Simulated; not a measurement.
# LiHPd: which structure is lowest, part 2 of 4

2 trial structures of LiHPd are relaxed, then compared.

DFT PBE, scalar-relativistic, plane waves, PAW. The steps go on from the part before.

### 4 The relaxation (candidate A)

input.yaml reads:

```yaml
crystal:
  lattice:
    - [3.48389362, 0.0, 0.0]
    - [0.0, 3.48389362, 0.0]
    - [0.0, 0.0, 5.5725105458]
  atoms:
    - { symbol: Li, position: [0.0, 0.5, 0.6458886159] }
    - { symbol: Li, position: [0.5, 0.0, 0.3541113841] }
    - { symbol: H, position: [0.0, 0.0, 0.0] }
    - { symbol: H, position: [0.5, 0.5, 0.0] }
    - { symbol: Pd, position: [0.0, 0.5, 0.137927779] }
    - { symbol: Pd, position: [0.5, 0.0, 0.862072221] }
basis:
  ecutwfc: 420
kpoints:
  mp_grid: { grid: [12, 12, 8] }
hamiltonian:
  xc: pbe
scf:
  occupations: { method: gaussian, width: 0.1 }
output:
  forces: true
  stress: true
  eigenvalues: true
relax:
  adjacent_minimum: "off"
  f_tol: 0.01
  max_steps: 80
  cell: { stress_tol: 0.05 }
```

Launch:

```console
dft run input.yaml --threads 1 --pin off --max-ram 2560MiB --backend cpu --events-out ev --progress --plain --runs-dir out
```

The log of the run:

```text
Warning: RAYON_NUM_THREADS=1 ignored (pool sized by the plan → 1); use --threads N
Engine: dft, aarch64-unknown-linux-gnu
Pseudopotentials: kind: paw
Pseudopotential: Li, paw, valence charge 3, recommended cutoff 420 eV (normal), Li.paw
Pseudopotential: H, paw, valence charge 1, recommended cutoff 420 eV (normal), H.paw
Pseudopotential: Pd, paw, valence charge 18, recommended cutoff 420 eV (normal), Pd.paw
Functional definition: PBE
  parameter kappa = 0.804
  parameter beta = 0.06672455060314922
  exchange = pbe_x(kappa = kappa, mu = beta*pi^2/3)
  correlation = pbe_c(beta = beta)
Crystal: 6 atoms, lattice volume = 67.636 Å³
Basis set: ecut = 420 eV, 1295 PW (Γ), exchange–correlation on 48×48×80 points (8 copies of the dense FFT grid, shifted against one another)
Bands: 28, of which v1, the nominal top of the filled ones, is band 22 counted from 1 (21 counted from 0)
Symmetry: 16 space group operations
Space group: P4/nmm (ITA 129), of the structure as read, at distance tolerance 4.1e-5 Å
k-points: 140 of 1152
Non-local potential: Li, projectors of the file, l = 0: 3, l = 1: 2, l = 2: 1
Non-local potential: H, projectors of the file, l = 0: 2, l = 1: 1
Non-local potential: Pd, projectors of the file, l = 0: 2, l = 1: 2, l = 2: 2, l = 3: 1
PAW form: soft (Blöchl's): semilocal exchange-correlation on the pseudo side does not see the compensation charge
PAW one-centre angular grid: Li, 110 points (default); XC on 64 Gauss nodes
PAW one-centre angular grid: H, 110 points (default); XC on 64 Gauss nodes
PAW one-centre angular grid: Pd, 590 points (default); XC on 64 Gauss nodes
Initial density: superposition of atomic densities (neutral atoms: chi_scale 0, normalization atom), corrected by the library's trained network
Initial wavefunctions: pseudopotential atomic-orbital guess
Functional: x = pbe(κ = 0.804, μ = 0.2195149727645171), c = pbe(β = 0.06672455060314922)
SCF iter   1: F=—  HF=-14388.246231 eV  |F-HF|=—  |Δ(HF+E_count)|=         —  Δρ=3.03e-3  dr2=5.57e-3  ethr=1.77e-3  ⟨swp⟩=5.2  Hψ=16028  notcnv=0
preconditioner: auto → Kerker (q_TF=auto, 2.540 Å⁻¹)  [metal: Δε(μ)=0.012 eV  Ē_g=7.978 eV  σ=0.100 eV  W_gap=0.07  n_scr=16 (ndim 8)  ℏωp=22.1 eV  f_vac=0.000  D(μ)=1.23/eV (n_scr^D=6)]
SCF iter   2: F=—  HF=-14388.246551 eV  |F-HF|=—  |Δ(HF+E_count)|=   3.19e-4  Δρ=1.64e-3  dr2=1.80e-3  ethr=1.27e-5  ⟨swp⟩=1.2  Hψ=5269  notcnv=0
SCF iter   3: F=—  HF=-14388.246590 eV  |F-HF|=—  |Δ(HF+E_count)|=   3.93e-5  Δρ=3.28e-4  dr2=1.45e-4  ethr=4.10e-6  ⟨swp⟩=2.4  Hψ=5226  notcnv=0
SCF iter   4: F=—  HF=-14388.246575 eV  |F-HF|=—  |Δ(HF+E_count)|=   1.55e-5  Δρ=1.22e-4  dr2=1.65e-5  ethr=3.30e-7  ⟨swp⟩=2.1  Hψ=4641  notcnv=0
SCF iter   5: F=—  HF=-14388.246529 eV  |F-HF|=—  |Δ(HF+E_count)|=   4.54e-5  Δρ=3.55e-5  dr2=1.97e-6  ethr=3.76e-8  ⟨swp⟩=2.4  Hψ=5613  notcnv=0
SCF iter   6: F=-14388.246529 eV  HF=-14388.246529 eV  |F-HF|=3.25e-8  |Δ(HF+E_count)|=   2.01e-7  Δρ=9.20e-6  dr2=8.22e-8  ethr=2.27e-10  ⟨swp⟩=5.8  Hψ=15550  notcnv=0
SCF 1 converged in 6 iterations: F = -14388.246529 eV  dr2 = 8.22e-8
relax step   1: F+E_penalty+E_count = -14388.24652916 eV  Δ(F+E_penalty+E_count) = +0.000e0 eV  max|allowed force component| = 4.993e-2 eV/Å  Δτ_max = 0.0000 Å  P = +0.418 GPa  Ω = 67.636 Å³  (6 SCF iters, dr2 threshold 1.00e-7 eV, accepted)
Crystal: 6 atoms, lattice volume = 68.314 Å³
Basis set: ecut = 420 eV, 1311 PW (Γ), exchange–correlation on 48×48×80 points (8 copies of the dense FFT grid, shifted against one another)
Initial density: handed on by an earlier stage of this run
Initial wavefunctions: those handed on with the density
iter 1 solved again at ethr=2.34e-5 eV; its pass at ethr=3.10e-3 eV (dr2=1.03e-2 eV) is discarded
SCF iter   1: F=—  HF=-14388.256139 eV  |F-HF|=—  |Δ(HF+E_count)|=         —  Δρ=2.91e-3  dr2=1.15e-2  ethr=2.34e-5  ⟨swp⟩=1.0  Hψ=18278  notcnv=0
preconditioner: auto → Kerker (q_TF=auto, 2.535 Å⁻¹)  [metal: Δε(μ)=0.030 eV  Ē_g=7.981 eV  σ=0.100 eV  W_gap=0.17  n_scr=20 (ndim 8)  ℏωp=22.0 eV  f_vac=0.000  D(μ)=1.27/eV (n_scr^D=6)]
SCF iter   2: F=—  HF=-14388.254890 eV  |F-HF|=—  |Δ(HF+E_count)|=   1.25e-3  Δρ=1.58e-3  dr2=4.59e-3  ethr=2.34e-5  ⟨swp⟩=1.0  Hψ=3920  notcnv=0
SCF iter   3: F=—  HF=-14388.254004 eV  |F-HF|=—  |Δ(HF+E_count)|=   8.86e-4  Δρ=4.17e-4  dr2=5.94e-4  ethr=1.04e-5  ⟨swp⟩=1.1  Hψ=3944  notcnv=0
SCF iter   4: F=—  HF=-14388.253795 eV  |F-HF|=—  |Δ(HF+E_count)|=   2.09e-4  Δρ=1.94e-4  dr2=3.73e-5  ethr=1.35e-6  ⟨swp⟩=1.7  Hψ=4139  notcnv=0
SCF iter   5: F=—  HF=-14388.253791 eV  |F-HF|=—  |Δ(HF+E_count)|=   4.08e-6  Δρ=4.93e-5  dr2=1.61e-6  ethr=8.47e-8  ⟨swp⟩=2.0  Hψ=5359  notcnv=0
SCF iter   6: F=-14388.253792 eV  HF=-14388.253792 eV  |F-HF|=1.92e-8  |Δ(HF+E_count)|=   4.51e-7  Δρ=1.42e-5  dr2=1.18e-7  ethr=1.36e-9  ⟨swp⟩=5.2  Hψ=15337  notcnv=0
SCF 2 converged in 6 iterations: F = -14388.253792 eV  dr2 = 1.18e-7
relax step   2: F+E_penalty+E_count = -14388.25379177 eV  Δ(F+E_penalty+E_count) = -7.263e-3 eV  max|allowed force component| = 4.805e-2 eV/Å  Δτ_max = 0.0197 Å  P = -0.064 GPa  Ω = 68.314 Å³  energy of the carried Pulay correction = -3.837e-4 eV  (6 SCF iters, dr2 threshold 6.00e-7 eV, accepted)
Crystal: 6 atoms, lattice volume = 68.393 Å³
iter 1 solved again at ethr=1.28e-5 eV; its pass at ethr=3.10e-3 eV (dr2=5.65e-3 eV) is discarded
SCF iter   1: F=—  HF=-14388.257686 eV  |F-HF|=—  |Δ(HF+E_count)|=         —  Δρ=2.42e-3  dr2=5.08e-3  ethr=1.28e-5  ⟨swp⟩=1.0  Hψ=18218  notcnv=0
preconditioner: auto → Kerker (q_TF=auto, 2.535 Å⁻¹)  [metal: Δε(μ)=0.008 eV  Ē_g=7.923 eV  σ=0.100 eV  W_gap=0.05  n_scr=20 (ndim 8)  ℏωp=22.0 eV  f_vac=0.000  D(μ)=1.36/eV (n_scr^D=6)]
SCF iter   2: F=—  HF=-14388.256901 eV  |F-HF|=—  |Δ(HF+E_count)|=   7.84e-4  Δρ=1.33e-3  dr2=1.71e-3  ethr=1.16e-5  ⟨swp⟩=1.0  Hψ=3920  notcnv=0
SCF iter   3: F=—  HF=-14388.256534 eV  |F-HF|=—  |Δ(HF+E_count)|=   3.68e-4  Δρ=2.05e-4  dr2=4.45e-5  ethr=3.88e-6  ⟨swp⟩=2.0  Hψ=5254  notcnv=0
SCF iter   4: F=—  HF=-14388.256462 eV  |F-HF|=—  |Δ(HF+E_count)|=   7.18e-5  Δρ=8.26e-5  dr2=9.02e-6  ethr=1.01e-7  ⟨swp⟩=2.4  Hψ=6583  notcnv=0
SCF iter   5: F=—  HF=-14388.256461 eV  |F-HF|=—  |Δ(HF+E_count)|=   1.25e-6  Δρ=3.22e-5  dr2=1.49e-6  ethr=2.05e-8  ⟨swp⟩=2.3  Hψ=5618  notcnv=0
SCF iter   6: F=-14388.256460 eV  HF=-14388.256460 eV  |F-HF|=3.74e-8  |Δ(HF+E_count)|=   1.61e-7  Δρ=1.22e-5  dr2=1.05e-7  ethr=1.31e-9  ⟨swp⟩=5.1  Hψ=14821  notcnv=0
SCF 3 converged in 6 iterations: F = -14388.256460 eV  dr2 = 1.05e-7
relax step   3: F+E_penalty+E_count = -14388.25646043 eV  Δ(F+E_penalty+E_count) = -2.669e-3 eV  max|allowed force component| = 2.623e-2 eV/Å  Δτ_max = 0.0180 Å  P = -0.099 GPa  Ω = 68.393 Å³  energy of the carried Pulay correction = -4.284e-4 eV  (6 SCF iters, dr2 threshold 5.75e-7 eV, accepted)
Crystal: 6 atoms, lattice volume = 68.368 Å³
Basis set: ecut = 420 eV, 1303 PW (Γ), exchange–correlation on 48×48×80 points (8 copies of the dense FFT grid, shifted against one another)
iter 1 solved again at ethr=6.34e-7 eV; its pass at ethr=3.10e-3 eV (dr2=2.79e-4 eV) is discarded
SCF iter   1: F=—  HF=-14388.256733 eV  |F-HF|=—  |Δ(HF+E_count)|=         —  Δρ=7.80e-4  dr2=2.26e-4  ethr=6.34e-7  ⟨swp⟩=2.0  Hψ=17979  notcnv=0
preconditioner: auto → Kerker (q_TF=auto, 2.535 Å⁻¹)  [metal: Δε(μ)=0.052 eV  Ē_g=7.942 eV  σ=0.100 eV  W_gap=0.28  n_scr=20 (ndim 8)  ℏωp=22.0 eV  f_vac=0.000  D(μ)=1.37/eV (n_scr^D=6)]
SCF iter   2: F=—  HF=-14388.256699 eV  |F-HF|=—  |Δ(HF+E_count)|=   3.36e-5  Δρ=4.37e-4  dr2=1.05e-4  ethr=5.14e-7  ⟨swp⟩=1.0  Hψ=3920  notcnv=0
SCF iter   3: F=—  HF=-14388.256672 eV  |F-HF|=—  |Δ(HF+E_count)|=   2.73e-5  Δρ=7.28e-5  dr2=1.53e-5  ethr=2.39e-7  ⟨swp⟩=2.4  Hψ=5503  notcnv=0
SCF iter   4: F=—  HF=-14388.256602 eV  |F-HF|=—  |Δ(HF+E_count)|=   7.00e-5  Δρ=4.23e-5  dr2=2.82e-6  ethr=3.49e-8  ⟨swp⟩=2.3  Hψ=5706  notcnv=0
SCF iter   5: F=—  HF=-14388.256601 eV  |F-HF|=—  |Δ(HF+E_count)|=   4.92e-7  Δρ=1.24e-5  dr2=5.73e-8  ethr=6.42e-9  ⟨swp⟩=2.3  Hψ=5085  notcnv=0
SCF iter   6: F=-14388.256601 eV  HF=-14388.256601 eV  |F-HF|=1.79e-9  |Δ(HF+E_count)|=   2.83e-8  Δρ=3.08e-6  dr2=6.88e-9  ethr=1.10e-10  ⟨swp⟩=3.9  Hψ=11512  notcnv=0
SCF 4 converged in 6 iterations: F = -14388.256601 eV  dr2 = 6.88e-9
relax step   4: F+E_penalty+E_count = -14388.25660119 eV  Δ(F+E_penalty+E_count) = -1.408e-4 eV  max|allowed force component| = 1.159e-2 eV/Å  Δτ_max = 0.0062 Å  P = +0.106 GPa  Ω = 68.368 Å³  energy of the carried Pulay correction = -4.142e-4 eV  (6 SCF iters, dr2 threshold 4.83e-8 eV, accepted)
Crystal: 6 atoms, lattice volume = 68.436 Å³
iter 1 solved again at ethr=7.86e-8 eV; its pass at ethr=3.10e-3 eV (dr2=3.46e-5 eV) is discarded
SCF iter   1: F=—  HF=-14388.256698 eV  |F-HF|=—  |Δ(HF+E_count)|=         —  Δρ=1.81e-4  dr2=3.94e-5  ethr=7.86e-8  ⟨swp⟩=2.6  Hψ=17250  notcnv=0
preconditioner: auto → Kerker (q_TF=auto, 2.535 Å⁻¹)  [metal: Δε(μ)=0.049 eV  Ē_g=7.932 eV  σ=0.100 eV  W_gap=0.27  n_scr=20 (ndim 8)  ℏωp=22.0 eV  f_vac=0.000  D(μ)=1.37/eV (n_scr^D=6)]
SCF iter   2: F=—  HF=-14388.256633 eV  |F-HF|=—  |Δ(HF+E_count)|=   6.48e-5  Δρ=1.08e-4  dr2=1.67e-5  ethr=7.86e-8  ⟨swp⟩=1.0  Hψ=3920  notcnv=0
SCF iter   3: F=—  HF=-14388.256623 eV  |F-HF|=—  |Δ(HF+E_count)|=   1.00e-5  Δρ=2.30e-5  dr2=7.44e-7  ethr=3.80e-8  ⟨swp⟩=2.0  Hψ=5041  notcnv=0
SCF iter   4: F=—  HF=-14388.256623 eV  |F-HF|=—  |Δ(HF+E_count)|=   1.54e-7  Δρ=1.05e-5  dr2=1.55e-7  ethr=1.69e-9  ⟨swp⟩=2.3  Hψ=5742  notcnv=0
iter 5 did not close the SCF: its close was put off for the readings that it lacked (scf_convergence_deferred on its scf_iter line)
SCF iter   5: F=-14388.256623 eV  HF=-14388.256623 eV  |F-HF|=4.20e-9  |Δ(HF+E_count)|=   1.13e-8  Δρ=3.50e-6  dr2=1.54e-8  ethr=3.52e-10  ⟨swp⟩=1.7  Hψ=4902  notcnv=0
SCF iter   6: F=-14388.256623 eV  HF=-14388.256623 eV  |F-HF|=3.37e-10  |Δ(HF+E_count)|=  4.26e-10  Δρ=1.16e-6  dr2=1.34e-9  ethr=3.51e-11  ⟨swp⟩=2.0  Hψ=12619  notcnv=0
the search or the solves at the SCF's close seem to have found levels that the self-consistency loop had missed (the run counts 1). By its estimate they hold under 1e-12 electrons; where the run keeps them, the occupations were computed again with them
SCF 5 converged in 6 iterations: F = -14388.256623 eV  dr2 = 1.34e-9
relax step   5: F+E_penalty+E_count = -14388.25662309 eV  Δ(F+E_penalty+E_count) = -2.190e-5 eV  max|allowed force component| = 4.453e-4 eV/Å  Δτ_max = 0.0032 Å  P = +0.002 GPa  Ω = 68.436 Å³  energy of the carried Pulay correction = -4.526e-4 eV  (6 SCF iters, dr2 threshold 2.81e-8 eV, accepted)
Initial wavefunctions: pseudopotential atomic-orbital guess (no wavefunctions were taken with the density)
iter 1 solved again at ethr=1.14e-8 eV; its pass at ethr=3.10e-3 eV (dr2=5.02e-6 eV) is discarded
SCF iter   1: F=—  HF=-14388.256986 eV  |F-HF|=—  |Δ(HF+E_count)|=         —  Δρ=2.44e-4  dr2=1.26e-6  ethr=1.14e-8  ⟨swp⟩=3.6  Hψ=25747  notcnv=0
preconditioner: auto → Kerker (q_TF=auto, 2.535 Å⁻¹)  [metal: Δε(μ)=0.049 eV  Ē_g=7.931 eV  σ=0.100 eV  W_gap=0.27  n_scr=20 (ndim 8)  ℏωp=22.0 eV  f_vac=0.000  D(μ)=1.37/eV (n_scr^D=6)]
SCF iter   2: F=—  HF=-14388.257102 eV  |F-HF|=—  |Δ(HF+E_count)|=   1.16e-4  Δρ=1.24e-4  dr2=3.20e-7  ethr=2.87e-9  ⟨swp⟩=2.0  Hψ=5827  notcnv=0
SCF iter   3: F=—  HF=-14388.257162 eV  |F-HF|=—  |Δ(HF+E_count)|=   5.94e-5  Δρ=3.23e-6  dr2=1.84e-9  ethr=7.26e-10  ⟨swp⟩=2.0  Hψ=5833  notcnv=0
SCF iter   4: F=—  HF=-14388.257162 eV  |F-HF|=—  |Δ(HF+E_count)|=   1.74e-8  Δρ=5.96e-7  dr2=1.52e-10  ethr=4.19e-12  ⟨swp⟩=2.1  Hψ=5939  notcnv=0
iter 5 did not close the SCF: its close was put off for the readings that it lacked (scf_convergence_deferred on its scf_iter line)
SCF iter   5: F=-14388.257162 eV  HF=-14388.257162 eV  |F-HF|=7.28e-12  |Δ(HF+E_count)|=  9.09e-11  Δρ=2.06e-7  dr2=3.70e-11  ethr=1.00e-12  ⟨swp⟩=1.1  Hψ=4107  notcnv=0
SCF iter   6: F=-14388.257162 eV  HF=-14388.257162 eV  |F-HF|=0.00e0  |Δ(HF+E_count)|=  3.64e-12  Δρ=6.16e-8  dr2=3.37e-12  ethr=1.00e-12  ⟨swp⟩=2.7  Hψ=11767  notcnv=0
SCF 6 converged in 6 iterations: F = -14388.257162 eV  dr2 = 3.37e-12
relax step   6: F+E_penalty+E_count = -14388.25716174 eV  Δ(F+E_penalty+E_count) = -5.387e-4 eV  max|allowed force component| = 2.979e-4 eV/Å  Δτ_max = 0.0000 Å  P = +0.001 GPa  Ω = 68.436 Å³  stress off target by 1.14e-2 GPa  SCF on the basis re-selected at this cell (its energy is not comparable with the rows above)  (6 SCF iters)
basis re-selected at this cell: Δ(F+E_penalty+E_count) = -5.387e-4 eV, ΔP = -0.001 GPa vs the last step (what re-selecting the basis moved, of the pressure what is left beyond the Pulay correction that the steps carried, after the strain that the cell walked since its last selection, with what the two solves' SCF thresholds leave and, on support functions, any second-order correction that the steps lacked; it is no measure of the basis error at this ecutwfc). This SCF's stress stands 1.14e-2 GPa from its target on what of the cell is left free (relax.cell.stress_tol is 5.00e-2 GPa) and its largest allowed force component is 2.98e-4 eV/Å (relax.f_tol is 1.00e-2 eV/Å): within both
SCF converged after 6 iterations
Free energy (F): -14388.257162 eV
Harris-Foulkes:  -14388.257162 eV  (|F-HF|=0.00e0)
Internal energy: -14388.250321 eV  (E = F + TS)
E sigma→0 (E₀):  -14388.253741 eV
Entropy (-TS):   -0.006841 eV (-1.140 meV/atom)
Fermi energy:    9.809841 eV
--- Per-component energies (eV) ---
  E_band       = -774.661160
  E_kinetic    = 1100.607649
  E_local      = -6277.864297  (includes V_loc(G=0)·N_el)
  E_nonlocal   = 371.867152
  E_hartree    = 2596.560612
  E_xc         = -376.777881
  E_vxc        = -474.185312  (∫ρ·V_xc dr)
  E_paw        = -7545.291681  (= ΣΔE_a)
  E_vpaw       = -688.206158  (= ΣTr[D̂ρ^β])
  E_aug_tail   = -0.001443  (compensation charges beyond the density's cutoff)
  E_ewald      = -4257.350432
  E_smearing   = -0.006841  (= −TS)
  E_closure    = -0.000000  (closes the sum)
  Σ components = -14388.257162   (vs F -14388.257162, Δ=0.00e0)
--- Forces (eV/Å), atoms counted from 1 ---
  atom   1  Li     0.00000000    -0.00000000    -0.00009660
  atom   2  Li    -0.00000000     0.00000000     0.00009660
  atom   3  H     -0.00000000    -0.00000000     0.00000000
  atom   4  H      0.00000000     0.00000000    -0.00000000
  atom   5  Pd    -0.00000000     0.00000000     0.00029786
  atom   6  Pd     0.00000000    -0.00000000    -0.00029786
  max |Σ_I F_I| component: 6.51e-19 eV/Å
--- Stress (GPa, compression-positive) ---
        0.007068      -0.000000       0.000000
       -0.000000       0.007068       0.000000
        0.000000       0.000000      -0.011367
  P = ⅓ Tr σ = 0.0009 GPa (0.009 kbar)
--- Band table (eV; the first three rows and the last of 140) ---
  k-point 0: bands = ["-74.6500", "-74.6303", "-40.4587", "-40.4587", "-40.3888", "-40.3731", "-40.3731", "-40.3372", "-36.1551", "-36.1375", "0.7502", "2.6404", "5.6172", "6.5643", "6.6200", "6.6253", "6.6253", "7.1738", "7.5675", "7.5675", "8.2560", "9.8228", "9.9668", "14.1325", "14.1325", "14.9104", "18.2687", "18.8593"]
  k-point 1: bands = ["-74.6500", "-74.6303", "-40.4587", "-40.4587", "-40.3887", "-40.3731", "-40.3731", "-40.3373", "-36.1550", "-36.1375", "0.7591", "2.6421", "5.6116", "6.5651", "6.6249", "6.6310", "6.6310", "7.1679", "7.5486", "7.5486", "8.2549", "8.9733", "10.9916", "14.2610", "14.2610", "14.9122", "18.1645", "18.8110"]
  k-point 2: bands = ["-74.6500", "-74.6303", "-40.4587", "-40.4587", "-40.3887", "-40.3731", "-40.3731", "-40.3375", "-36.1546", "-36.1377", "0.7812", "2.6465", "5.5977", "6.5669", "6.6409", "6.6459", "6.6459", "7.1537", "7.5025", "7.5025", "8.2522", "8.2705", "12.1986", "14.6301", "14.6301", "14.9170", "17.8004", "18.2375"]
  k-point 139: bands = ["-74.6392", "-74.6392", "-40.4872", "-40.4872", "-40.3709", "-40.3709", "-40.3607", "-40.3607", "-36.1439", "-36.1439", "3.4500", "3.4500", "5.5975", "5.5975", "6.6695", "6.6695", "7.3701", "7.3701", "7.5706", "7.5706", "8.4530", "8.4530", "11.9848", "11.9848", "12.5537", "12.5537", "14.8575", "14.8575"]
--- Relaxed structure (5 steps of the walk, 5 accepted, 1 SCFs on fresh bases) ---
  F+E_penalty+E_count = -14388.25716174 eV   max|allowed force component| = 2.979e-4 eV/Å   (the final SCF, on the basis selected at the relaxed cell)
  cell:  # Å, volume = 68.4364 Å³
    - [3.542324897983783, 1.5644754519437603e-33, 1.457432394705503e-32]
    - [1.5644754519437603e-33, 3.542324897983783, -4.3023074928453405e-33]
    - [2.3311726117765224e-32, -6.881568868097361e-33, 5.453936657829568]
  atoms:
    - { symbol: Li, position: [1.2714621498949915e-33, 0.5, 0.6464138314717044] }
    - { symbol: Li, position: [0.5, 1.5662939527691921e-34, 0.3535861685282955] }
    - { symbol: H, position: [-3.731465005126604e-34, -7.831469763845959e-35, -1.16332224701464e-19] }
    - { symbol: H, position: [0.5, 0.5, -1.1633222470146841e-19] }
    - { symbol: Pd, position: [-7.739334825447771e-34, 0.5, 0.13201315932095106] }
    - { symbol: Pd, position: [0.5, -1.335956606773724e-34, 0.8679868406790491] }
```

Run time: 79 s. Hardware: 1 thread of Arm Neoverse V1, shared host; peak memory 0.48 GiB.

Step by step:

| step | energy from step 1 (eV/cell) | largest force component (eV/Å) | pressure (GPa) | volume (Å³) |
| --- | --- | --- | --- | --- |
| 1 | 0.0000 | 0.0499 | 0.42 | 67.64 |
| 2 | -0.0073 | 0.0480 | -0.06 | 68.31 |
| 3 | -0.0099 | 0.0262 | -0.10 | 68.39 |
| 4 | -0.0101 | 0.0116 | 0.11 | 68.37 |
| 5 | -0.0101 | 0.0004 | 0.00 | 68.44 |
| 6 | -0.0106 | 0.0003 | 0.00 | 68.44 |

Step 1 is the start. Step 6 repeats the geometry before it on a plane-wave basis chosen anew for that cell, so its energy need not be comparable with the rows above.

|  | before | after | change |
| --- | --- | --- | --- |
| a (Å) | 3.484 | 3.542 | +1.7 % |
| b (Å) | 3.484 | 3.542 | +1.7 % |
| c (Å) | 5.573 | 5.454 | -2.1 % |
| volume (Å³/atom) | 11.27 | 11.41 | +1.2 % |
| shortest distance (Å) | 1.904 | 1.912 | +0.4 % |
| space group (0.01 Å) | P4/nmm | P4/nmm | same |

The run keeps the 16 symmetry operations of the start, so it could not have lowered the symmetry.

### 5 Candidate B: LiBeAs type (P4/nmm, No. 129)

It takes space group P4/nmm (No. 129, tetragonal). Conventional cell: a = 3.357 Å, b = 3.357 Å, c = 5.568 Å, α = 90.00°, β = 90.00°, γ = 90.00°. Around Li (site symmetry 4mm) lie 5 Pd at 2.37 to 2.48 Å and 4 H at 2.58 Å. Pd (site symmetry 4mm) has 4 H at 2.08 Å and 1 Li at 2.37 Å as nearest neighbours.

```
Li H Pd
1.0
     3.35650    0.00000    0.00000
     0.00000    3.35650    0.00000
     0.00000    0.00000    5.56791
Li H Pd
2 2 2
Direct
  0.00000 0.50000 0.35300
  0.50000 0.00000 0.64700
  0.00000 0.00000 0.00000
  0.50000 0.50000 0.00000
  0.00000 0.50000 0.77830
  0.50000 0.00000 0.22170
```

### 6 Quick check of gap, pressure and forces (candidate B)

input.yaml reads:

```yaml
crystal:
  lattice:
    - [3.356500703, 0.0, 0.0]
    - [0.0, 3.356500703, 0.0]
    - [0.0, 0.0, 5.5679055407]
  atoms:
    - { symbol: Li, position: [0.0, 0.5, 0.353] }
    - { symbol: Li, position: [0.5, 0.0, 0.647] }
    - { symbol: H, position: [0.0, 0.0, 0.0] }
    - { symbol: H, position: [0.5, 0.5, 0.0] }
    - { symbol: Pd, position: [0.0, 0.5, 0.7783] }
    - { symbol: Pd, position: [0.5, 0.0, 0.2217] }
basis:
  ecutwfc: 420
kpoints:
  mp_grid: { grid: [6, 6, 4] }
hamiltonian:
  xc: pbe
scf:
  occupations: { method: gaussian, width: 0.1 }
  lower_state_search: "off"
output:
  forces: true
  stress: true
  eigenvalues: true
```

Launch:

```console
dft run input.yaml --threads 1 --pin off --max-ram 2560MiB --backend cpu --events-out ev --progress --plain --runs-dir out
```

The log of the run (excerpt; [...] marks lines left out):

```text
Warning: RAYON_NUM_THREADS=1 ignored (pool sized by the plan → 1); use --threads N
[...]
[... 5 set-up lines as earlier in the session ...]
[...]
Crystal: 6 atoms, lattice volume = 62.729 Å³
[...]
  atom   3  H     -0.00000000     0.00000000     0.00000000
  atom   4  H      0.00000000     0.00000000    -0.00000000
  atom   5  Pd     0.00000000     0.00000000     2.28827549
  atom   6  Pd     0.00000000     0.00000000    -2.28827549
[...]
--- Stress (GPa, compression-positive) ---
        0.555950      -0.000000      -0.000000
       -0.000000       0.555950       0.000000
       -0.000000       0.000000      -3.995653
  P = ⅓ Tr σ = -0.9613 GPa (-9.613 kbar)
--- Band table (eV; the first three rows and the last of 30) ---
[... band rows left out ...]
[...]
```

It took 2.8 s on 1 thread of Arm Neoverse V1, shared host; peak memory 0.33 GiB.

The probe gives pressure -1.0 GPa, largest force 2.29 eV/Å, gap on this mesh none (metal). With stress or forces this large, a rough relaxation on a coarse mesh goes ahead of the careful one.

[end of part 2 of 4]
